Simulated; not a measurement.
**Na started in the widest void in zincblende SiGe, 65 atoms, charge +1**

How high is the barrier for this jump? The start is relaxed, a band joins it to the far end, and PBEsol and HSE06 are the levels used.

All numbers are computed with an electronic-structure code (PAW, plane waves).

## 1. The starting cell

65 atoms (32 Si, 32 Ge, 1 Na); a = 11.079 Å, b = 11.079 Å, c = 11.079 Å, α = 90.00°, β = 90.00°, γ = 90.00°. All atoms were shaken off their sites by about 0.02 Å along each axis. Defect site 1: (0.500, 0.500, 0.750).

Steps to follow: (2) PBEsol relaxation at the single k point (¼, ¼, ¼), on 1 × NVIDIA GB300 Max-Q with 8 threads of Arm Neoverse-V2; (3) HSE06 single point at the single k point (¼, ¼, ¼), on 1 × NVIDIA GB300 Max-Q with 8 threads of Arm Neoverse-V2; (4) PBEsol band at the single k point (¼, ¼, ¼), on 1 × NVIDIA GB300 Max-Q with 8 threads of Arm Neoverse-V2; (5) HSE06 single point at the single k point (¼, ¼, ¼), on 1 × NVIDIA GB300 Max-Q with 8 threads of Arm Neoverse-V2.

## 2. Relaxing the atoms with PBEsol

in.yaml

```yaml
crystal:
  lattice:
    - [11.079496, 0.000000, 0.000000]
    - [0.000000, 11.079496, 0.000000]
    - [0.000000, 0.000000, 11.079496]
  atoms:
    - { symbol: Si, position: [0.001648, 0.999554, 0.999526] }
    - { symbol: Si, position: [0.003383, 0.001019, 0.500356] }
    - { symbol: Si, position: [0.001120, 0.499389, 0.999666] }
    - { symbol: Si, position: [0.001909, 0.500090, 0.500340] }
    - { symbol: Si, position: [0.501343, 0.000057, 0.001481] }
    - { symbol: Si, position: [0.496890, 0.000992, 0.499835] }
    - { symbol: Si, position: [0.497935, 0.500248, 0.000451] }
    - { symbol: Si, position: [0.500000, 0.498169, 0.498136] }
    - { symbol: Si, position: [0.249907, 0.250031, 0.000903] }
    - { symbol: Si, position: [0.251344, 0.247722, 0.499131] }
    - { symbol: Si, position: [0.251423, 0.750342, 0.002462] }
    - { symbol: Si, position: [0.248106, 0.751471, 0.498575] }
    - { symbol: Si, position: [0.748045, 0.251040, 0.998873] }
    - { symbol: Si, position: [0.750117, 0.252533, 0.501514] }
    - { symbol: Si, position: [0.748988, 0.748088, 0.999642] }
    - { symbol: Si, position: [0.750937, 0.751059, 0.498785] }
    - { symbol: Si, position: [0.250292, 0.999213, 0.251612] }
    - { symbol: Si, position: [0.248404, 0.998689, 0.750555] }
    - { symbol: Si, position: [0.248574, 0.501991, 0.249515] }
    - { symbol: Si, position: [0.251264, 0.498191, 0.749301] }
    - { symbol: Si, position: [0.751405, 0.999371, 0.249275] }
    - { symbol: Si, position: [0.749210, 0.994262, 0.751989] }
    - { symbol: Si, position: [0.749185, 0.502844, 0.252135] }
    - { symbol: Si, position: [0.750886, 0.499098, 0.749054] }
    - { symbol: Si, position: [0.002198, 0.247844, 0.252302] }
    - { symbol: Si, position: [0.998224, 0.252211, 0.752021] }
    - { symbol: Si, position: [0.001597, 0.747896, 0.248379] }
    - { symbol: Si, position: [0.998815, 0.752030, 0.749173] }
    - { symbol: Si, position: [0.499519, 0.251519, 0.248464] }
    - { symbol: Si, position: [0.502471, 0.250009, 0.748202] }
    - { symbol: Si, position: [0.498271, 0.749985, 0.250757] }
    - { symbol: Si, position: [0.499430, 0.749437, 0.748578] }
    - { symbol: Ge, position: [0.128065, 0.125069, 0.127016] }
    - { symbol: Ge, position: [0.123638, 0.125422, 0.623182] }
    - { symbol: Ge, position: [0.126223, 0.623532, 0.126277] }
    - { symbol: Ge, position: [0.123149, 0.623122, 0.626018] }
    - { symbol: Ge, position: [0.625491, 0.123734, 0.123062] }
    - { symbol: Ge, position: [0.626861, 0.126711, 0.623365] }
    - { symbol: Ge, position: [0.625474, 0.620052, 0.123234] }
    - { symbol: Ge, position: [0.624165, 0.627145, 0.623241] }
    - { symbol: Ge, position: [0.379976, 0.371588, 0.124285] }
    - { symbol: Ge, position: [0.374798, 0.373745, 0.624971] }
    - { symbol: Ge, position: [0.373201, 0.877824, 0.125401] }
    - { symbol: Ge, position: [0.379161, 0.873264, 0.627817] }
    - { symbol: Ge, position: [0.870757, 0.375714, 0.126853] }
    - { symbol: Ge, position: [0.877431, 0.372977, 0.626021] }
    - { symbol: Ge, position: [0.877310, 0.877409, 0.128280] }
    - { symbol: Ge, position: [0.874437, 0.874179, 0.625016] }
    - { symbol: Ge, position: [0.372639, 0.124332, 0.376799] }
    - { symbol: Ge, position: [0.372443, 0.125473, 0.874720] }
    - { symbol: Ge, position: [0.374062, 0.626499, 0.373419] }
    - { symbol: Ge, position: [0.372548, 0.628171, 0.876746] }
    - { symbol: Ge, position: [0.872738, 0.122308, 0.374704] }
    - { symbol: Ge, position: [0.871979, 0.126420, 0.872909] }
    - { symbol: Ge, position: [0.874154, 0.625873, 0.374437] }
    - { symbol: Ge, position: [0.872633, 0.627092, 0.876001] }
    - { symbol: Ge, position: [0.124438, 0.375166, 0.377567] }
    - { symbol: Ge, position: [0.125432, 0.374589, 0.875568] }
    - { symbol: Ge, position: [0.123563, 0.876222, 0.374228] }
    - { symbol: Ge, position: [0.128853, 0.873824, 0.878088] }
    - { symbol: Ge, position: [0.624172, 0.375358, 0.378643] }
    - { symbol: Ge, position: [0.625216, 0.374095, 0.874359] }
    - { symbol: Ge, position: [0.625583, 0.873858, 0.376841] }
    - { symbol: Ge, position: [0.622252, 0.875373, 0.872969] }
    - { symbol: Na, position: [0.500420, 0.499887, 0.749640] }
  symmetry: { detect: false }
kpoints:
  mp_grid: { grid: [1, 1, 1], shift: [0.25, 0.25, 0.25] }
hamiltonian:
  xc: pbesol
total_charge: 1
scf:
  occupations: { method: fermi_dirac, width: 0.01 }
relax:
  f_tol: 0.03
  max_steps: 80
  escape_saddle: false
  adjacent_minimum: "off"
output:
  forces: true
  eigenvalues: true
  populations: true
  charged_corrections: { epsilon: 14 }
```

Launch:

```console
$ dft run in.yaml --threads 8 --pin off --max-ram 118750MiB --runs-dir r --events-out ev --progress --plain --backend cuda --devices 0,
```

Only the run's report was kept, not its log:

| item | value |
| --- | --- |
| plane waves | 26745 |
| k points | 1 |
| bands | 357 |
| electrons | 584 |
| SCF iterations of the last step | 6 |
| free energy (eV) | -157480.8358 |
| E at zero smearing (eV) | -157480.8358 |
| Fermi energy (eV) | 7.750 |
| largest force (eV/Å) | 0.017 on atom 65 |
| monopole term (eV) | 0.132 |

It took 7.3 s on 1 × NVIDIA GB300 Max-Q with 8 threads of Arm Neoverse-V2, shared host; peak host memory 2 GiB.

Step by step:

| accepted step | energy change (eV) | largest force component (eV/Å) | SCF cycles |
| --- | --- | --- | --- |
| 1 | 0.000 | 1.245 | 6 |
| 2 | -0.981 | 0.386 | 6 |
| 3 | -1.031 | 0.071 | 5 |
| 4 | -1.033 | 0.030 | 6 |
| 5 | -1.034 | 0.012 | 6 |

Largest shifts, less the median shift:

| atom | shift (Å) | dx | dy | dz |
| --- | --- | --- | --- | --- |
| Ge42 | 0.161 | -0.096 | -0.084 | -0.099 |
| Ge62 | 0.138 | 0.079 | -0.072 | 0.087 |
| Si13 | 0.128 | 0.081 | -0.070 | 0.070 |
| Ge40 | 0.127 | 0.092 | 0.058 | -0.065 |
| Si10 | 0.121 | -0.089 | -0.048 | -0.067 |
| Si11 | 0.099 | -0.075 | 0.057 | 0.030 |
| Ge52 | 0.095 | -0.055 | 0.048 | 0.061 |
| Si16 | 0.084 | 0.049 | 0.049 | -0.047 |

The shell about the placed atom Na65 (Å):

| atom | before (Å) | after (Å) | own shift (Å) |
| --- | --- | --- | --- |
| Ge40 | 2.414 | 2.544 | 0.124 |
| Ge52 | 2.452 | 2.544 | 0.098 |
| Ge62 | 2.401 | 2.545 | 0.142 |
| Ge42 | 2.408 | 2.559 | 0.158 |
| Si20 | 2.761 | 2.814 | 0.065 |
| Si8 | 2.787 | 2.815 | 0.030 |
| Si30 | 2.769 | 2.815 | 0.062 |
| Si32 | 2.765 | 2.826 | 0.062 |

Spacing of the frontier levels at the single k point (¼, ¼, ¼): 1.10 eV (7.201 to 8.300 eV).

## 3. HSE06 single point

in.yaml

```yaml
crystal:
  lattice:
    - [11.079496, 0.000000, 0.000000]
    - [0.000000, 11.079496, 0.000000]
    - [0.000000, 0.000000, 11.079496]
  atoms:
    - { symbol: Si, position: [0.999931, 0.999890, 0.000382] }
    - { symbol: Si, position: [0.999589, 0.999562, 0.499517] }
    - { symbol: Si, position: [0.000123, 0.499976, 0.000286] }
    - { symbol: Si, position: [0.999836, 0.499772, 0.499990] }
    - { symbol: Si, position: [0.500046, 0.000086, 0.000286] }
    - { symbol: Si, position: [0.499815, 0.999835, 0.500000] }
    - { symbol: Si, position: [0.500222, 0.500173, 0.004896] }
    - { symbol: Si, position: [0.499555, 0.499497, 0.495784] }
    - { symbol: Si, position: [0.249805, 0.249755, 0.000195] }
    - { symbol: Si, position: [0.243327, 0.243348, 0.493613] }
    - { symbol: Si, position: [0.244740, 0.755410, 0.005694] }
    - { symbol: Si, position: [0.249809, 0.749863, 0.500085] }
    - { symbol: Si, position: [0.755423, 0.244712, 0.005695] }
    - { symbol: Si, position: [0.749905, 0.249766, 0.500085] }
    - { symbol: Si, position: [0.750371, 0.750312, 0.000658] }
    - { symbol: Si, position: [0.755407, 0.755413, 0.495000] }
    - { symbol: Si, position: [0.249306, 0.999541, 0.249883] }
    - { symbol: Si, position: [0.249775, 0.999779, 0.750072] }
    - { symbol: Si, position: [0.249778, 0.499723, 0.250113] }
    - { symbol: Si, position: [0.245545, 0.499497, 0.749831] }
    - { symbol: Si, position: [0.750153, 0.999851, 0.250186] }
    - { symbol: Si, position: [0.750062, 0.000064, 0.750317] }
    - { symbol: Si, position: [0.750062, 0.499957, 0.250404] }
    - { symbol: Si, position: [0.754641, 0.500111, 0.750492] }
    - { symbol: Si, position: [0.999577, 0.249173, 0.249832] }
    - { symbol: Si, position: [0.999851, 0.249696, 0.750036] }
    - { symbol: Si, position: [0.999944, 0.750071, 0.250154] }
    - { symbol: Si, position: [0.000090, 0.749938, 0.750284] }
    - { symbol: Si, position: [0.499818, 0.249697, 0.250079] }
    - { symbol: Si, position: [0.499544, 0.245474, 0.749792] }
    - { symbol: Si, position: [0.500035, 0.749949, 0.250357] }
    - { symbol: Si, position: [0.500238, 0.754603, 0.750461] }
    - { symbol: Ge, position: [0.125071, 0.124969, 0.125096] }
    - { symbol: Ge, position: [0.123276, 0.123186, 0.625945] }
    - { symbol: Ge, position: [0.123871, 0.624352, 0.126626] }
    - { symbol: Ge, position: [0.123937, 0.625729, 0.624394] }
    - { symbol: Ge, position: [0.624462, 0.123769, 0.126640] }
    - { symbol: Ge, position: [0.625825, 0.123874, 0.624411] }
    - { symbol: Ge, position: [0.626258, 0.626140, 0.126482] }
    - { symbol: Ge, position: [0.632513, 0.632389, 0.617872] }
    - { symbol: Ge, position: [0.374184, 0.374113, 0.126195] }
    - { symbol: Ge, position: [0.366219, 0.366157, 0.616479] }
    - { symbol: Ge, position: [0.376265, 0.876344, 0.126647] }
    - { symbol: Ge, position: [0.374189, 0.875916, 0.624400] }
    - { symbol: Ge, position: [0.876407, 0.376184, 0.126651] }
    - { symbol: Ge, position: [0.875969, 0.374119, 0.624408] }
    - { symbol: Ge, position: [0.875294, 0.875221, 0.125518] }
    - { symbol: Ge, position: [0.876403, 0.876342, 0.626495] }
    - { symbol: Ge, position: [0.375687, 0.123255, 0.373523] }
    - { symbol: Ge, position: [0.374123, 0.123901, 0.876070] }
    - { symbol: Ge, position: [0.374121, 0.625755, 0.374199] }
    - { symbol: Ge, position: [0.367617, 0.632442, 0.882739] }
    - { symbol: Ge, position: [0.874798, 0.125013, 0.375319] }
    - { symbol: Ge, position: [0.876376, 0.123822, 0.874698] }
    - { symbol: Ge, position: [0.876368, 0.624421, 0.374097] }
    - { symbol: Ge, position: [0.876168, 0.626157, 0.876500] }
    - { symbol: Ge, position: [0.123200, 0.375624, 0.373474] }
    - { symbol: Ge, position: [0.123927, 0.374049, 0.876053] }
    - { symbol: Ge, position: [0.125044, 0.874767, 0.375311] }
    - { symbol: Ge, position: [0.123802, 0.876307, 0.874656] }
    - { symbol: Ge, position: [0.625794, 0.374057, 0.374189] }
    - { symbol: Ge, position: [0.632425, 0.367524, 0.882728] }
    - { symbol: Ge, position: [0.624394, 0.876327, 0.374071] }
    - { symbol: Ge, position: [0.626242, 0.876142, 0.876502] }
    - { symbol: Na, position: [0.499553, 0.499556, 0.749816] }
  symmetry: { detect: false }
kpoints:
  mp_grid: { grid: [1, 1, 1], shift: [0.25, 0.25, 0.25] }
hamiltonian:
  xc: hse06
total_charge: 1
scf:
  occupations: { method: fermi_dirac, width: 0.01 }
output:
  forces: true
  eigenvalues: true
  populations: true
  charged_corrections: { epsilon: 14 }
  eigenstates: { kpoints: [[0.25, 0.25, 0.25]], e_range: [-6.0, 6.0], localisation: true }
```

Launch:

```console
$ dft run in.yaml --threads 8 --pin off --max-ram 118750MiB --runs-dir r --events-out ev --progress --plain --backend cuda --devices 0,
```

From the report of the run (the log itself wasn't saved):

| item | value |
| --- | --- |
| plane waves | 26745 |
| k points | 1 |
| bands | 357 |
| electrons | 584 |
| SCF iterations | 21 |
| outer exchange loops | 2 |
| free energy (eV) | -159320.5760 |
| E at zero smearing (eV) | -159320.5760 |
| Fermi energy (eV) | 7.824 |
| largest force (eV/Å) | 0.091 on atom 42 |
| monopole term (eV) | 0.132 |

Run time: 33 s. Hardware: 1 × NVIDIA GB300 Max-Q with 8 threads of Arm Neoverse-V2, shared host; peak host memory 4.5 GiB.

At the single k point (¼, ¼, ¼) the filled levels end at 6.921 eV and the empty ones begin at 8.727 eV, a spacing of 1.81 eV.

Frontier states and how far they spread:

| level (eV) | spin | filling | atoms sharing it | main element | its share | largest atom |
| --- | --- | --- | --- | --- | --- | --- |
| 0.00 | both | 2.00 | 64.3 | Si | 0.50 | – |
| 0.00 | both | 2.00 | 64.3 | Si | 0.50 | – |
| 1.81 | both | 0.00 | 62.6 | Si | 0.55 | – |
| 1.81 | both | 0.00 | 62.6 | Si | 0.55 | – |
| 1.83 | both | 0.00 | 61.8 | Si | 0.55 | – |
| 2.06 | both | 0.00 | 62.2 | Si | 0.54 | – |
| 2.25 | both | 0.00 | 62.9 | Si | 0.56 | – |
| 2.25 | both | 0.00 | 63.4 | Si | 0.55 | – |

Forces by HSE06 reach 0.09 eV/Å at most on these atoms (on Ge42).

## 4. Nudged elastic band for the jump

Edit in.yaml of step 3 so:

```diff
@@ -75,3 +75,3 @@
 hamiltonian:
-  xc: hse06
+  xc: pbesol
 total_charge: 1
@@ -79,7 +79,72 @@
   occupations: { method: fermi_dirac, width: 0.01 }
-output:
-  forces: true
-  eigenvalues: true
-  populations: true
-  charged_corrections: { epsilon: 14 }
-  eigenstates: { kpoints: [[0.25, 0.25, 0.25]], e_range: [-6.0, 6.0], localisation: true }
+neb:
+  images: 5
+  f_tol: 0.06
+  max_iterations: 90
+  relax_end_points: true
+  final_atoms:
+    - { symbol: Si, position: [0.999931, 0.999890, 0.000382] }
+    - { symbol: Si, position: [0.999589, 0.999562, 0.499517] }
+    - { symbol: Si, position: [0.000123, 0.499976, 0.000286] }
+    - { symbol: Si, position: [0.999836, 0.499772, 0.499990] }
+    - { symbol: Si, position: [0.500046, 0.000086, 0.000286] }
+    - { symbol: Si, position: [0.499815, 0.999835, 0.500000] }
+    - { symbol: Si, position: [0.500222, 0.500173, 0.004896] }
+    - { symbol: Si, position: [0.499555, 0.499497, 0.495784] }
+    - { symbol: Si, position: [0.249805, 0.249755, 0.000195] }
+    - { symbol: Si, position: [0.243327, 0.243348, 0.493613] }
+    - { symbol: Si, position: [0.244740, 0.755410, 0.005694] }
+    - { symbol: Si, position: [0.249809, 0.749863, 0.500085] }
+    - { symbol: Si, position: [0.755423, 0.244712, 0.005695] }
+    - { symbol: Si, position: [0.749905, 0.249766, 0.500085] }
+    - { symbol: Si, position: [0.750371, 0.750312, 0.000658] }
+    - { symbol: Si, position: [0.755407, 0.755413, 0.495000] }
+    - { symbol: Si, position: [0.249306, 0.999541, 0.249883] }
+    - { symbol: Si, position: [0.249775, 0.999779, 0.750072] }
+    - { symbol: Si, position: [0.249778, 0.499723, 0.250113] }
+    - { symbol: Si, position: [0.245545, 0.499497, 0.749831] }
+    - { symbol: Si, position: [0.750153, 0.999851, 0.250186] }
+    - { symbol: Si, position: [0.750062, 0.000064, 0.750317] }
+    - { symbol: Si, position: [0.750062, 0.499957, 0.250404] }
+    - { symbol: Si, position: [0.754641, 0.500111, 0.750492] }
+    - { symbol: Si, position: [0.999577, 0.249173, 0.249832] }
+    - { symbol: Si, position: [0.999851, 0.249696, 0.750036] }
+    - { symbol: Si, position: [0.999944, 0.750071, 0.250154] }
+    - { symbol: Si, position: [0.000090, 0.749938, 0.750284] }
+    - { symbol: Si, position: [0.499818, 0.249697, 0.250079] }
+    - { symbol: Si, position: [0.499544, 0.245474, 0.749792] }
+    - { symbol: Si, position: [0.500035, 0.749949, 0.250357] }
+    - { symbol: Si, position: [0.500238, 0.754603, 0.750461] }
+    - { symbol: Ge, position: [0.125071, 0.124969, 0.125096] }
+    - { symbol: Ge, position: [0.123276, 0.123186, 0.625945] }
+    - { symbol: Ge, position: [0.123871, 0.624352, 0.126626] }
+    - { symbol: Ge, position: [0.123937, 0.625729, 0.624394] }
+    - { symbol: Ge, position: [0.624462, 0.123769, 0.126640] }
+    - { symbol: Ge, position: [0.625825, 0.123874, 0.624411] }
+    - { symbol: Ge, position: [0.626258, 0.626140, 0.126482] }
+    - { symbol: Ge, position: [0.632513, 0.632389, 0.617872] }
+    - { symbol: Ge, position: [0.374184, 0.374113, 0.126195] }
+    - { symbol: Ge, position: [0.366219, 0.366157, 0.616479] }
+    - { symbol: Ge, position: [0.376265, 0.876344, 0.126647] }
+    - { symbol: Ge, position: [0.374189, 0.875916, 0.624400] }
+    - { symbol: Ge, position: [0.876407, 0.376184, 0.126651] }
+    - { symbol: Ge, position: [0.875969, 0.374119, 0.624408] }
+    - { symbol: Ge, position: [0.875294, 0.875221, 0.125518] }
+    - { symbol: Ge, position: [0.876403, 0.876342, 0.626495] }
+    - { symbol: Ge, position: [0.375687, 0.123255, 0.373523] }
+    - { symbol: Ge, position: [0.374123, 0.123901, 0.876070] }
+    - { symbol: Ge, position: [0.374121, 0.625755, 0.374199] }
+    - { symbol: Ge, position: [0.367617, 0.632442, 0.882739] }
+    - { symbol: Ge, position: [0.874798, 0.125013, 0.375319] }
+    - { symbol: Ge, position: [0.876376, 0.123822, 0.874698] }
+    - { symbol: Ge, position: [0.876368, 0.624421, 0.374097] }
+    - { symbol: Ge, position: [0.876168, 0.626157, 0.876500] }
+    - { symbol: Ge, position: [0.123200, 0.375624, 0.373474] }
+    - { symbol: Ge, position: [0.123927, 0.374049, 0.876053] }
+    - { symbol: Ge, position: [0.125044, 0.874767, 0.375311] }
+    - { symbol: Ge, position: [0.123802, 0.876307, 0.874656] }
+    - { symbol: Ge, position: [0.625794, 0.374057, 0.374189] }
+    - { symbol: Ge, position: [0.632425, 0.367524, 0.882728] }
+    - { symbol: Ge, position: [0.624394, 0.876327, 0.374071] }
+    - { symbol: Ge, position: [0.626242, 0.876142, 0.876502] }
+    - { symbol: Na, position: [0.624553, 0.624556, 0.874816] }
```

Launch:

```console
$ dft run in.yaml --threads 8 --pin off --max-ram 118750MiB --runs-dir r --events-out ev --progress --plain --backend cuda --devices 0,
```

The log of this run was not kept. Its report gave:

| item | value |
| --- | --- |
| plane waves | 26745 |
| k points | 1 |
| bands | 357 |
| electrons | 584 |
| SCF iterations of the last step | 6 |
| free energy (eV) | -157479.8095 |
| E at zero smearing (eV) | -157479.8095 |
| Fermi energy (eV) | 7.739 |
| largest force (eV/Å) | 0.006 on atom 2 |

It took 34 s on 1 × NVIDIA GB300 Max-Q with 8 threads of Arm Neoverse-V2, shared host; peak host memory 2.8 GiB.

Images of the final band:

| image | path (Å) | energy (eV) | Na65: x | y | z (Å) |
| --- | --- | --- | --- | --- | --- |
| 0 | 0.00 | 0.000 | 5.535 | 5.535 | 8.308 |
| 1 | 0.46 | 0.207 | 5.722 | 5.722 | 8.495 |
| 2 | 0.92 | 0.743 | 5.973 | 5.972 | 8.745 |
| 3 | 1.37 | 1.026 | 6.231 | 6.230 | 9.004 |
| 4 | 1.83 | 0.748 | 6.488 | 6.487 | 9.260 |
| 5 | 2.29 | 0.220 | 6.736 | 6.735 | 9.509 |
| 6 | 2.74 | 0.010 | 6.926 | 6.926 | 9.699 |


The barrier read from these images is 1.03 eV, at the single k point (¼, ¼, ¼) in a cell of 65 atoms.

[end of part 1 of 2]
